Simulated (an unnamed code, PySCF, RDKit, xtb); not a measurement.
# CH5AlFN: from the formula to a structure

Only the formula CH5AlFN is given. Aim: find the structure of lowest free energy at 298.15 K, then its properties.

Plan: many cheap relaxations first (GFN2-xTB), then density-functional screening, relaxation at PBE0-D3(BJ)/def2-SVP, vibrations and a final energy. The numbers are computed, not measured.

7 further runs of the same task are left out: 7 set aside as unsound or not needed.

## (1) Drawing up candidates

A program enumerates the bonding patterns with one Lewis structure each (two rings at most, one unusual centre or charged pair), with their diastereomers. O–O, O–halogen and N–halogen bonds and N–N–N chains are not drawn. That gives 15 candidates.

c027 F/C=[NH+]/[AlH3-]; c074 [NH3+][CH-][AlH][F]; c084 [NH3+][C-](F)[AlH2]; c145 F[CH-][NH2+][AlH2]; c278 [CH3][Al]([NH2])[F]; c281 C=[NH+][AlH2-][F]; c350 FC[NH][AlH2]; c461 N[C@H](F)[AlH2]; c645 [CH2-][NH2+][AlH][F]; c697 [F][Al@@H-]1[CH2][NH2+]1; c812 [NH2][AlH][CH2]F; c852 N[CH2][AlH][F]; c856 C[NH][AlH][F]; c964 F/C=[NH+]\[AlH3-]; c979 F[C@@H]1[NH2+][AlH2-]1.

Candidates are built by distance geometry, with a force field where one applies, in up to four conformers (letters a to d). 4 starts with atoms placed at random are added, to find patterns that the rules miss.

## (2) First filter: tight binding

All 26 starts are relaxed the same way. One of them, c021 (atoms placed at random), in full:

start.xyz

```xyz
9
c021
C      0.432410    -0.150290    -2.076150
Al    -0.069700     0.092490     0.393240
F     -0.972850    -0.752540     1.658560
N      1.823010    -0.407130    -1.012760
H     -0.461780     1.132090    -0.937850
H      0.818880    -0.653610    -1.147000
H      1.537460    -0.957740     1.340690
H      0.057990    -1.389310    -1.628620
H     -1.033940    -1.177260     0.021910
```

Run with:

```
xtb start.xyz --gfn 2 --opt
```

Output (excerpt; [...] marks lines left out):

```text
* xtb version 6.7.1
[...]
          :  # basis functions                  27          :
[...]
          :  # electrons                        24          :
[...]
          :  Hamiltonian                  GFN2-xTB          :
[...]
          :  net charge                          0          :
          :  unpaired electrons                  0          :
[...]
   *** convergence criteria satisfied after 21 iterations ***
[...]
   *** GEOMETRY OPTIMIZATION CONVERGED AFTER 72 ITERATIONS ***
[...]
   *** convergence criteria satisfied after 3 iterations ***
[...]
         ::                     SUMMARY                     ::
         :::::::::::::::::::::::::::::::::::::::::::::::::::::
         :: total energy             -13.461683961122 Eh    ::
         :: gradient norm              0.000863904273 Eh/a0 ::
         :: HOMO-LUMO gap              3.436006490053 eV    ::
         ::.................................................::
         :: SCC energy               -13.590752646520 Eh    ::
         :: -> isotropic ES            0.047391959168 Eh    ::
         :: -> anisotropic ES          0.002546115399 Eh    ::
         :: -> anisotropic XC          0.007602501744 Eh    ::
         :: -> dispersion             -0.004191465101 Eh    ::
         :: repulsion energy           0.129068685398 Eh    ::
         :: add. restraining           0.000000000000 Eh    ::
         :: total charge              -0.000000000000 e     ::
         :::::::::::::::::::::::::::::::::::::::::::::::::::::
[...]
        12        2.0000           -0.4163596             -11.3297 (HOMO)
        13                         -0.2900887              -7.8937 (LUMO)
[...]
          | TOTAL ENERGY              -13.461683961122 Eh   |
          | GRADIENT NORM               0.000863904273 Eh/α |
          | HOMO-LUMO GAP               3.436006490053 eV   |
           -------------------------------------------------
[...]
```

## (3) Distinct minima at GFN2-xTB

26 of the 26 relaxations converged; 7 ended on a minimum already found. 19 distinct structures remain:

```
label             start               SMILES after     spin  energy (kcal/mol)           note
c856a             drawn              C[NH][AlH][F]  singlet                0.0               
 c864  random and drawn        [CH3][Al]([NH2])[F]  singlet                6.8               
c281a  drawn and random          C=[NH+][AlH2-][F]  singlet               15.3               
c852a             drawn   [F][Al@@H-]1[CH2][NH2+]1  singlet               23.9  bonds changed
c852b             drawn   [F][Al@@H-]1[CH2][NH2+]1  singlet               24.2  bonds changed
c852c             drawn             N[CH2][AlH][F]  singlet               32.5               
 c021            random     [NH][CH][H][AlH2][F] ‡  singlet               34.7               
c145c             drawn       [NH2][CH][AlH2][F] ‡  singlet               41.2  bonds changed
c350a             drawn               FC[NH][AlH2]  singlet               52.5               
 c208            random  [H][H].[NH][C][AlH2][F] ‡  singlet               66.0  loosely bound
c812a             drawn           [NH2][AlH][CH2]F  singlet               66.6               
c027a             drawn          F/C=[NH+]/[AlH3-]  singlet               68.7               
c812b             drawn           [NH2][AlH][CH2]F  singlet               69.4               
c964a             drawn          F/C=[NH+]\[AlH3-]  singlet               73.7               
c645b             drawn       [CH2-][NH2+][AlH][F]  singlet               76.1               
c979a             drawn     F[C@@H]1[NH2+][AlH2-]1  singlet               78.1               
c145b             drawn   [NH2]1[CH]2[F][AlH2]12 ‡  singlet               78.9  bonds changed
c074a             drawn        [NH3+][CH-][AlH][F]  singlet               86.2               
c084a             drawn        [NH3+][C-](F)[AlH2]  singlet              142.8
```

‡ marks the bonded skeleton alone, with all bonds drawn single: no Lewis structure was assigned that passes a check against the bond lengths.

## (4) Second filter: single points

A choice of the minima (the low ones first, few conformers of a pattern, up to a cap) and the lowest that fell apart get a single point at r2SCAN-D4/def2-SVP on the tight-binding geometry, and one at HF/STO-3G for comparison. The lowest singlets are also tried as triplets at the same geometry (label ending in t). The first, c856a:

input.yaml

```yaml
crystal:
  periodic: [false, false, false]
  atoms:
    - {symbol: C, position_ang: [2.149429, -3.223064, -0.762841]}
    - {symbol: Al, position_ang: [1.094501, -1.315431, -2.786123]}
    - {symbol: F, position_ang: [-0.274597, -2.057371, -3.325967]}
    - {symbol: "N", position_ang: [2.183545, -1.989879, -1.547180]}
    - {symbol: H, position_ang: [1.261644, -3.791163, -1.039760]}
    - {symbol: H, position_ang: [3.030340, -3.842819, -0.956542]}
    - {symbol: H, position_ang: [2.103622, -3.011676, 0.309933]}
    - {symbol: H, position_ang: [3.003504, -1.444226, -1.303825]}
    - {symbol: H, position_ang: [1.404766, 0.024272, -3.408466]}
basis:
  gaussian:
    orbitals: def2-SVP
scf:
  lower_state_search: off
hamiltonian:
  xc: r2scan
  dispersion: d4
```

Run with:

```
dft run input.yaml --threads 2 --pin off --max-ram 4350MiB --events-out events.jsonl --progress --plain --runs-dir runs
```

Output (excerpt; [...] marks lines left out):

```text
Warning: RAYON_NUM_THREADS=2 ignored (pool sized by the plan → 2); use --threads N
Functional definition: r2SCAN
  name "r2SCAN"
[...]
961 factors; their error is unknown
[...]
mean field -11915.22408252 eV, -437.8764086035 hartree, gradient 6.7e-6 eV, S^2 0.000000; 0 other end points of the search recorded, 0 dependent functions left out
reference -11915.22409436 eV, -437.8764090387 hartree; 20, 20 occupied and 65, 65 virtual orbitals, 961 factors
Total energy: -11915.25701435 eV, -437.8776188261 hartree
Checks for a lower state left out: stability, starts, cluster_reference, orbital_swaps, neighbouring_geometries, increment
```

It took 2.8 s on 2 threads of AMD EPYC (Zen 3), shared host.

Relative energies in kcal/mol, each column from its lowest structure that stays in one piece:

```
 label                    SMILES     spin  GFN2-xTB  HF/STO-3G  r2SCAN-D4/def2-SVP
  c864       [CH3][Al]([NH2])[F]  singlet       6.8        0.0                 0.0
 c856a             C[NH][AlH][F]  singlet       0.0       15.6                20.1
 c852a  [F][Al@@H-]1[CH2][NH2+]1  singlet      23.9       37.8                37.3
 c852b  [F][Al@@H-]1[CH2][NH2+]1  singlet      24.2       38.3                37.8
 c281a         C=[NH+][AlH2-][F]  singlet      15.3       61.1                43.1
 c864t       [CH3][Al]([NH2])[F]  triplet         –          –               134.1
c856at             C[NH][AlH][F]  triplet         –          –               139.9
c852at  [F][Al@@H-]1[CH2][NH2+]1  triplet         –          –               174.8
```

## (5) Refinement at PBE0-D3(BJ)/def2-SVP

3 candidates are relaxed at PBE0-D3(BJ)/def2-SVP (chosen among the lowest in one piece). The first, c864:

input.yaml

```yaml
basis:
  gaussian: {orbitals: def2-SVP}
crystal:
  periodic: [false, false, false]
  atoms:
    - {symbol: C, position_ang: [1.159234, 0.743692, -0.974723]}
    - {symbol: Al, position_ang: [0.395629, 0.489377, 0.838023]}
    - {symbol: F, position_ang: [-0.255043, 1.799133, 1.616578]}
    - {symbol: "N", position_ang: [0.337735, -1.033820, 1.750204]}
    - {symbol: H, position_ang: [-0.050204, -1.115496, 2.681444]}
    - {symbol: H, position_ang: [0.686461, -1.935710, 1.462195]}
    - {symbol: H, position_ang: [0.858271, -0.057719, -1.650668]}
    - {symbol: H, position_ang: [0.840121, 1.692992, -1.411290]}
    - {symbol: H, position_ang: [2.250697, 0.744911, -0.956443]}
hamiltonian: {xc: pbe0, dispersion: d3bj}
relax: {f_tol: 0.003}
scf: {lower_state_search: "off"}
```

Run with:

```
dft run input.yaml --threads 2 --pin off --max-ram 4350MiB --events-out events.jsonl --progress --plain --runs-dir runs
```

Output:

```text
Warning: RAYON_NUM_THREADS=2 ignored (pool sized by the plan → 2); use --threads N
The last accepted step is kept in runs//last_step.txt (removed where the run ends without a failure and the disk answers)
Functional definition: PBE0
  name "PBE0"
  parameter a = 0.25
  parameter kappa = 0.804
  parameter beta = 0.06672455060314922
  exchange = (1 - a)*pbe_x(kappa = kappa, mu = beta*pi^2/3) + a*exact_x
  correlation = pbe_c(beta = beta)
these checks for a lower state are left out or cut short: stability, starts, cluster_reference, orbital_swaps, neighbouring_geometries, increment
895 factors; integrals over basis functions are off by at most 3.7e-4 eV
mean field evaluation 1: about -11899.7946 eV, gradient 7.3e1 eV
mean field evaluation 2: about -11890.3471 eV, gradient 9.5e1 eV
mean field evaluation 4: about -11910.6249 eV, gradient 4.3e0 eV
mean field evaluation 8: about -11910.6796 eV, gradient 2.4e-1 eV
mean field evaluation 16: about -11910.6797 eV, gradient 8.6e-6 eV
mean field -11910.67974547 eV, -437.7094072975 hartree, gradient 8.6e-6 eV, S^2 0.000000; 0 other end points of the search recorded, 0 dependent functions left out
the calculation of the forces begins
reference -11910.67977484 eV, -437.7094083768 hartree; 20, 20 occupied and 65, 65 virtual orbitals, 895 factors
relax step   1: F+E_penalty+E_count = -11910.79339183 eV  Δ(F+E_penalty+E_count) = +0.000e0 eV  max|allowed force component| = 7.882e-1 eV/Å  Δτ_max = 0.0000 Å  (14 SCF iters, accepted)
these checks for a lower state are left out or cut short: stability, starts, cluster_reference, orbital_swaps, neighbouring_geometries, increment
895 factors; integrals over basis functions are off by at most 3.7e-4 eV
mean field -11910.70354555 eV, -437.7102819343 hartree, gradient 2.0e-6 eV, S^2 0.000000; 0 other end points of the search recorded, 0 dependent functions left out
the calculation of the forces begins
reference -11910.70357483 eV, -437.7102830101 hartree; 20, 20 occupied and 65, 65 virtual orbitals, 895 factors
relax step   2: F+E_penalty+E_count = -11910.81790489 eV  Δ(F+E_penalty+E_count) = -2.451e-2 eV  max|allowed force component| = 3.086e-1 eV/Å  Δτ_max = 0.0421 Å  (19 SCF iters, accepted)
these checks for a lower state are left out or cut short: stability, starts, cluster_reference, orbital_swaps, neighbouring_geometries, increment
895 factors; integrals over basis functions are off by at most 3.7e-4 eV
mean field -11910.70766403 eV, -437.7104332854 hartree, gradient 2.1e-6 eV, S^2 0.000000; 0 other end points of the search recorded, 0 dependent functions left out
the calculation of the forces begins
reference -11910.70769321 eV, -437.7104343579 hartree; 20, 20 occupied and 65, 65 virtual orbitals, 895 factors
relax step   3: F+E_penalty+E_count = -11910.82240777 eV  Δ(F+E_penalty+E_count) = -4.503e-3 eV  max|allowed force component| = 5.712e-2 eV/Å  Δτ_max = 0.0317 Å  (19 SCF iters, accepted)
[... from here on, the SCF cycles and remarks between the steps are left out ...]
relax step   4: F+E_penalty+E_count = -11910.82302625 eV  Δ(F+E_penalty+E_count) = -6.185e-4 eV  max|allowed force component| = 4.911e-2 eV/Å  Δτ_max = 0.0174 Å  (19 SCF iters, accepted)
relax step   5: F+E_penalty+E_count = -11910.82357329 eV  Δ(F+E_penalty+E_count) = -5.470e-4 eV  max|allowed force component| = 6.518e-2 eV/Å  Δτ_max = 0.0390 Å  (18 SCF iters, accepted)
relax step   6: F+E_penalty+E_count = -11910.82497775 eV  Δ(F+E_penalty+E_count) = -1.404e-3 eV  max|allowed force component| = 3.640e-2 eV/Å  Δτ_max = 0.0497 Å  (18 SCF iters, accepted)
relax step   7: F+E_penalty+E_count = -11910.80218635 eV  Δ(F+E_penalty+E_count) = +2.279e-2 eV  max|allowed force component| = 6.927e-1 eV/Å  Δτ_max = 0.1988 Å  (17 SCF iters, rejected (line search))
relax step   8: F+E_penalty+E_count = -11910.82488654 eV  Δ(F+E_penalty+E_count) = +9.121e-5 eV  max|allowed force component| = 1.034e-1 eV/Å  Δτ_max = 0.0270 Å  (18 SCF iters, rejected (line search))
relax step   9: F+E_penalty+E_count = -11910.82558989 eV  Δ(F+E_penalty+E_count) = -6.121e-4 eV  max|allowed force component| = 1.599e-2 eV/Å  Δτ_max = 0.0131 Å  (19 SCF iters, accepted)
relax step  10: F+E_penalty+E_count = -11910.82645052 eV  Δ(F+E_penalty+E_count) = -8.606e-4 eV  max|allowed force component| = 3.314e-2 eV/Å  Δτ_max = 0.0442 Å  (18 SCF iters, accepted)
relax step  11: F+E_penalty+E_count = -11910.82483410 eV  Δ(F+E_penalty+E_count) = +1.616e-3 eV  max|allowed force component| = 2.759e-1 eV/Å  Δτ_max = 0.1075 Å  (17 SCF iters, rejected (line search))
relax step  12: F+E_penalty+E_count = -11910.82725978 eV  Δ(F+E_penalty+E_count) = -8.093e-4 eV  max|allowed force component| = 5.059e-2 eV/Å  Δτ_max = 0.0537 Å  (18 SCF iters, accepted)
relax step  13: F+E_penalty+E_count = -11910.82774930 eV  Δ(F+E_penalty+E_count) = -4.895e-4 eV  max|allowed force component| = 8.766e-2 eV/Å  Δτ_max = 0.0717 Å  (18 SCF iters, accepted)
relax step  14: F+E_penalty+E_count = -11910.82882286 eV  Δ(F+E_penalty+E_count) = -1.074e-3 eV  max|allowed force component| = 1.477e-1 eV/Å  Δτ_max = 0.0470 Å  (18 SCF iters, accepted)
relax step  15: F+E_penalty+E_count = -11910.83063701 eV  Δ(F+E_penalty+E_count) = -1.814e-3 eV  max|allowed force component| = 7.080e-2 eV/Å  Δτ_max = 0.0432 Å  (18 SCF iters, accepted)
relax step  16: F+E_penalty+E_count = -11910.83067573 eV  Δ(F+E_penalty+E_count) = -3.872e-5 eV  max|allowed force component| = 1.377e-1 eV/Å  Δτ_max = 0.0104 Å  (14 SCF iters, accepted)
relax step  17: F+E_penalty+E_count = -11910.83135745 eV  Δ(F+E_penalty+E_count) = -6.817e-4 eV  max|allowed force component| = 3.959e-2 eV/Å  Δτ_max = 0.0354 Å  (18 SCF iters, accepted)
relax step  18: F+E_penalty+E_count = -11910.83087956 eV  Δ(F+E_penalty+E_count) = +4.779e-4 eV  max|allowed force component| = 1.683e-1 eV/Å  Δτ_max = 0.1016 Å  (17 SCF iters, rejected (line search))
relax step  19: F+E_penalty+E_count = -11910.82373678 eV  Δ(F+E_penalty+E_count) = +7.621e-3 eV  max|allowed force component| = 6.961e-1 eV/Å  Δτ_max = 0.0253 Å  (18 SCF iters, rejected (line search))
relax step  20: F+E_penalty+E_count = -11910.83157290 eV  Δ(F+E_penalty+E_count) = -2.155e-4 eV  max|allowed force component| = 8.286e-3 eV/Å  Δτ_max = 0.0122 Å  (13 SCF iters, accepted)
relax step  21: F+E_penalty+E_count = -11910.83204274 eV  Δ(F+E_penalty+E_count) = -4.698e-4 eV  max|allowed force component| = 5.264e-2 eV/Å  Δτ_max = 0.0614 Å  (18 SCF iters, accepted)
relax step  22: F+E_penalty+E_count = -11910.83187008 eV  Δ(F+E_penalty+E_count) = +1.727e-4 eV  max|allowed force component| = 8.536e-2 eV/Å  Δτ_max = 0.0351 Å  (18 SCF iters, rejected (line search))
relax step  23: F+E_penalty+E_count = -11910.83226995 eV  Δ(F+E_penalty+E_count) = -2.272e-4 eV  max|allowed force component| = 2.196e-2 eV/Å  Δτ_max = 0.0171 Å  (19 SCF iters, accepted)
relax step  24: F+E_penalty+E_count = -11910.83238745 eV  Δ(F+E_penalty+E_count) = -1.175e-4 eV  max|allowed force component| = 3.337e-2 eV/Å  Δτ_max = 0.0318 Å  (18 SCF iters, accepted)
relax step  25: F+E_penalty+E_count = -11910.83246019 eV  Δ(F+E_penalty+E_count) = -7.275e-5 eV  max|allowed force component| = 2.167e-2 eV/Å  Δτ_max = 0.0118 Å  (13 SCF iters, accepted)
relax step  26: F+E_penalty+E_count = -11910.83252916 eV  Δ(F+E_penalty+E_count) = -6.897e-5 eV  max|allowed force component| = 4.482e-3 eV/Å  Δτ_max = 0.0189 Å  (19 SCF iters, accepted)
relax step  27: F+E_penalty+E_count = -11910.83254071 eV  Δ(F+E_penalty+E_count) = -1.155e-5 eV  max|allowed force component| = 3.333e-3 eV/Å  Δτ_max = 0.0104 Å  (12 SCF iters, accepted)
relax step  28: F+E_penalty+E_count = -11910.83254284 eV  Δ(F+E_penalty+E_count) = -2.133e-6 eV  max|allowed force component| = 2.550e-3 eV/Å  Δτ_max = 0.0048 Å  (12 SCF iters, accepted)
these checks for a lower state are left out or cut short: stability, starts, cluster_reference, orbital_swaps, neighbouring_geometries, increment
895 factors; integrals over basis functions are off by at most 4.4e-4 eV
mean field -11910.71772918 eV, -437.7108031728 hartree, gradient 1.2e-6 eV, S^2 0.000000; 0 other end points of the search recorded, 0 dependent functions left out
the calculation of the forces begins
reference -11910.71775868 eV, -437.7108042570 hartree; 20, 20 occupied and 65, 65 virtual orbitals, 895 factors
relax step  29: F+E_penalty+E_count = -11910.83254247 eV  Δ(F+E_penalty+E_count) = +3.694e-7 eV  max|allowed force component| = 1.858e-3 eV/Å  Δτ_max = 0.0032 Å  (12 SCF iters, accepted)
Total energy: -11910.83257197 eV, -437.7150235678 hartree
Atom 0 at     1.161563     0.715487    -0.936693 Å, force     0.001210     0.000395    -0.001138 eV/Å
Atom 1 at     0.505423     0.522612     0.877599 Å, force    -0.001497    -0.000535    -0.000326 eV/Å
Atom 2 at     0.161693     1.881510     1.788189 Å, force     0.000651     0.000412    -0.000045 eV/Å
Atom 3 at     0.229581    -1.026308     1.677526 Å, force    -0.001858    -0.000692     0.000641 eV/Å
Atom 4 at    -0.114756    -1.134780     2.624853 Å, force     0.000772    -0.000350     0.000266 eV/Å
Atom 5 at     0.388217    -1.935809     1.259864 Å, force     0.001072     0.001181    -0.000501 eV/Å
Atom 6 at     1.349414    -0.254916    -1.422078 Å, force    -0.000079     0.001125     0.000517 eV/Å
Atom 7 at     0.439526     1.269646    -1.558613 Å, force     0.000858    -0.000621     0.000916 eV/Å
Atom 8 at     2.102241     1.289918    -0.955327 Å, force    -0.001129    -0.000914    -0.000331 eV/Å
Dipole moment:     0.060492    -0.455020    -0.156326 e Å
Checks for a lower state left out: stability, starts, cluster_reference, orbital_swaps, neighbouring_geometries, increment
```

It took 2.5 min on 2 threads of AMD EPYC (Zen 3), shared host.

Energy change by step (eV): 0.0000, -0.0245, -0.0290, -0.0296, -0.0302, -0.0316, -0.0088, -0.0315, -0.0322, -0.0331, -0.0314, -0.0339, -0.0344, -0.0354, -0.0372, -0.0373, -0.0380, -0.0375, -0.0303, -0.0382, -0.0387, -0.0385, -0.0389, -0.0390, -0.0391, -0.0391, -0.0391, -0.0392, -0.0392.

After the run. Bond lengths: C1–Al2 1.939 Å, Al2–F3 1.672 Å, Al2–N4 1.765 Å, N4–H5 1.014 Å, N4–H6 1.013 Å, C1–H7 1.101 Å, C1–H8 1.102 Å, C1–H9 1.102 Å. Some angles: C1–Al2–F3 119.9°, C1–Al2–N4 124.4°, F3–Al2–N4 115.7°, Al2–C1–H7 112.5°, Al2–C1–H8 110.9°, Al2–C1–H9 110.9°, Al2–N4–H5 124.8°, Al2–N4–H6 125.2°, H7–C1–H8 107.8°, H7–C1–H9 107.8°.

[end of part 1 of 3]
